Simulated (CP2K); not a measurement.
**SiH3SO2 (SMILES O[SiH](O)[S]) at MNDOD**

What is the vertical doublet–quartet gap of SiH3SO2 at MNDOD? 

The calculation is run with CP2K 2026.2.

5 further runs of the same task are left out: 3 that didn't finish, 2 set aside as unsound or not needed.

**1. The structure to begin with**

SiH3SO2: 7 atoms, total charge 0, spin state doublet. As SMILES, `O[SiH](O)[S]`. The shape is that of a GFN2-xTB optimisation. This is one conformer, not always the lowest.

Bond lengths: O1–Si2 1.614 Å, Si2–O3 1.615 Å, Si2–S4 2.151 Å, O1–H5 0.953 Å, Si2–H6 1.442 Å, O3–H7 0.953 Å. Angles: O1–Si2–O3 111.9°, O1–Si2–S4 109.4°, O3–Si2–S4 109.4°, O1–Si2–H6 108.0°, O3–Si2–H6 107.8°, S4–Si2–H6 110.3°, Si2–O1–H5 124.8°, Si2–O3–H7 124.6°.

**2. A single-point energy at MNDOD**

Input file run.inp:

```
&GLOBAL
 PROJECT_NAME run
 RUN_TYPE ENERGY
 PRINT_LEVEL MEDIUM
&END GLOBAL

&FORCE_EVAL
 METHOD Quickstep
 &DFT
  MULTIPLICITY 2
  UKS T
  &QS
   METHOD MNDOD
   EPS_DEFAULT 1.0E-10
   &SE
    &COULOMB
     CUTOFF [angstrom] 50
     RC_RANGE [angstrom] 0
    &END COULOMB
    &EXCHANGE
     CUTOFF [angstrom] 50
     RC_RANGE [angstrom] 0
    &END EXCHANGE
   &END SE
  &END QS
  &POISSON
   PERIODIC NONE
   POISSON_SOLVER ANALYTIC
  &END POISSON
  &SCF
   SCF_GUESS ATOMIC
   EPS_SCF 1.0E-07
   MAX_SCF 80
   ADDED_MOS 4
   EPS_DIIS 1
   &DIAGONALIZATION
    ALGORITHM STANDARD
   &END DIAGONALIZATION
   &MIXING
    METHOD DIRECT_P_MIXING
    ALPHA 0.4
   &END MIXING
  &END SCF
  &PRINT
   &MOMENTS
    PERIODIC F
    REFERENCE COM
    MAX_MOMENT 1
   &END MOMENTS
   &MO ON
    ENERGIES T
    OCCUPATION_NUMBERS T
    NDIGITS 6
    &EACH
     QS_SCF 0
    &END EACH
    ADD_LAST NUMERIC
   &END MO
   &HIRSHFELD OFF
   &END HIRSHFELD
  &END PRINT
 &END DFT
 &SUBSYS
  &CELL
   ABC 18.9 19 18.7
   PERIODIC NONE
  &END CELL
  &COORD
   O     -0.605870     0.867540    -1.088110
   Si     0.087850     0.270560     0.241450
   O      1.377030    -0.637320    -0.107490
   S     -1.345930    -0.909110     1.328090
   H     -1.464050     0.613010    -1.415740
   H      0.535450     1.379700     1.046890
   H      1.415520    -1.584370    -0.005080
  &END COORD
  &TOPOLOGY
   &CENTER_COORDINATES
   &END CENTER_COORDINATES
  &END TOPOLOGY
 &END SUBSYS
&END FORCE_EVAL
```

On the command line:

```
$ OMP_NUM_THREADS=1 cp2k.psmp run.inp > run.out
```

Output (excerpt; [...] marks lines left out):

```text
CP2K| version string:                                       CP2K version 2026.2
[...]
 GLOBAL| Method name                                                        CP2K
[...]
 GLOBAL| Run type                                                         ENERGY
[...]
                             - Atoms:                                          7
[...]
                             - Spherical basis functions:                     29
[...]
 Number of electrons:                                                         13
[...]
     1 P_Mix/Diag. 0.40E+00    0.0     0.39760741       -29.9021649293 -2.99E+01
[...]
    70 DIIS/Diag.  0.72E-07    0.0     0.00000010       -35.3973402376 -9.24E-14
  *** SCF run converged in    70 steps ***
  Core-core repulsion energy [eV]:                           1445.49687655939397
  Core Hamiltonian energy [eV]:                             -1611.63898960252027
  Two-electron integral energy [eV]:                        -1594.13699932474447
  Electronic energy [eV]:                                   -2408.70748926489250
  Total energy [eV]:                                         -963.21061270549865
  Atomic reference energy [eV]:                               958.46949342922096
  Heat of formation [kcal/mol]:                              -109.33281650975849
[...]
 SE_DIPOLE| Moment [Debye]          0.60887285       1.49361505       1.14743289
 SE_DIPOLE| Derivative [a.u.]       0.00000000       0.00000000       0.00000000
 ENERGY| Total FORCE_EVAL ( QS ) energy [hartree]            -35.397340237564698
[...]
```

Run time: 0.45 s. Hardware: 1 thread of Arm Neoverse V1, shared host.

**3. The quartet, same level**

Input file mol.inp:

```
&FORCE_EVAL
   METHOD QS
   &DFT
      CHARGE 0
      MULTIPLICITY 4
      SPIN_POLARIZED T
      # Quickstep
      &QS
         METHOD MNDOD
         EPS_DEFAULT 1.0E-10
         &SE
            &COULOMB
               CUTOFF [angstrom] 50
               RC_RANGE [angstrom] 0
            &END COULOMB
            &EXCHANGE
               CUTOFF [angstrom] 50
               RC_RANGE [angstrom] 0
            &END EXCHANGE
         &END SE
      &END QS
      &POISSON
         PERIODIC NONE
         POISSON_SOLVER ANALYTIC
      &END POISSON
      &SCF
         SCF_GUESS ATOMIC
         EPS_SCF 1.0E-07
         MAX_SCF 80
         ADDED_MOS 8
         &DIAGONALIZATION
            ALGORITHM STANDARD
         &END DIAGONALIZATION
         &MIXING
            METHOD DIRECT_P_MIXING
            ALPHA 0.4
         &END MIXING
      &END SCF
      &PRINT
         &MOMENTS
            PERIODIC F
            REFERENCE COM
            MAX_MOMENT 1
         &END MOMENTS
         &MO ON
            ENERGIES T
            OCCUPATION_NUMBERS T
            NDIGITS 6
            &EACH
               QS_SCF 0
            &END EACH
            ADD_LAST NUMERIC
         &END MO
         &HIRSHFELD OFF
         &END HIRSHFELD
      &END PRINT
   &END DFT
   # atoms, cell and kinds
   &SUBSYS
      # box in angstrom
      &CELL
         ABC [angstrom] 18.9 19 18.7
         PERIODIC NONE
      &END CELL
      &COORD
         O     -0.605870     0.867540    -1.088110
         Si     0.087850     0.270560     0.241450
         O      1.377030    -0.637320    -0.107490
         S     -1.345930    -0.909110     1.328090
         H     -1.464050     0.613010    -1.415740
         H      0.535450     1.379700     1.046890
         H      1.415520    -1.584370    -0.005080
      &END COORD
      &TOPOLOGY
         &CENTER_COORDINATES
         &END CENTER_COORDINATES
      &END TOPOLOGY
   &END SUBSYS
&END FORCE_EVAL
&GLOBAL
   PROJECT mol
   RUN_TYPE ENERGY
   PRINT_LEVEL MEDIUM
&END GLOBAL
```

On the command line:

```
$ OMP_NUM_THREADS=1 cp2k.psmp -i mol.inp > mol.out 2>&1
```

Output (excerpt; [...] marks lines left out):

```text
CP2K| version string:                                       CP2K version 2026.2
[...]
 GLOBAL| Method name                                                        CP2K
[...]
 GLOBAL| Run type                                                         ENERGY
[...]
                             - Atoms:                                          7
[...]
                             - Spherical basis functions:                     29
[...]
 Number of electrons:                                                         14
[...]
     1 P_Mix/Diag. 0.40E+00    0.0     0.54147338       -29.9021649293 -2.99E+01
[...]
    29 DIIS/Diag.  0.46E-07    0.0     0.00000006       -35.2559221453  7.11E-15
  *** SCF run converged in    29 steps ***
  Core-core repulsion energy [eV]:                           1445.49687655939397
  Core Hamiltonian energy [eV]:                             -1592.67089801042903
  Two-electron integral energy [eV]:                        -1624.37681852324249
  Electronic energy [eV]:                                   -2404.85930727205050
  Total energy [eV]:                                         -959.36243071265642
  Atomic reference energy [eV]:                               958.46949342922096
  Heat of formation [kcal/mol]:                               -20.59162456701935
[...]
 SE_DIPOLE| Moment [Debye]          3.43231786       3.85574282      -0.94323088
 SE_DIPOLE| Derivative [a.u.]       0.00000000       0.00000000       0.00000000
 ENERGY| Total FORCE_EVAL ( QS ) energy [hartree]            -35.255922145301263
[...]
```

It took 0.32 s on 1 thread of Arm Neoverse V1, shared host.

**4. Summary of results**

Level: MNDOD.

| quantity | value |
| --- | --- |
| doublet: total energy | -35.39734 Eh |
| doublet: dipole moment | 1.98 D |
| doublet: HOMO energy (highest over α and β) | -9.81 eV |
| doublet: LUMO energy (lowest over α and β) | -2.92 eV |
| doublet: heat of formation | -109.3 kcal/mol |
| quartet: total energy | -35.25592 Eh |
| quartet: dipole moment | 5.25 D |
| quartet: HOMO energy (highest over α and β) | -5.97 eV |
| quartet: LUMO energy (lowest over α and β) | -2.80 eV |
| quartet: heat of formation | -20.6 kcal/mol |
| vertical energy of the quartet above the doublet | 3.848 eV |

In words: At this shape the quartet lies 3.85 eV (89 kcal/mol) above the doublet.
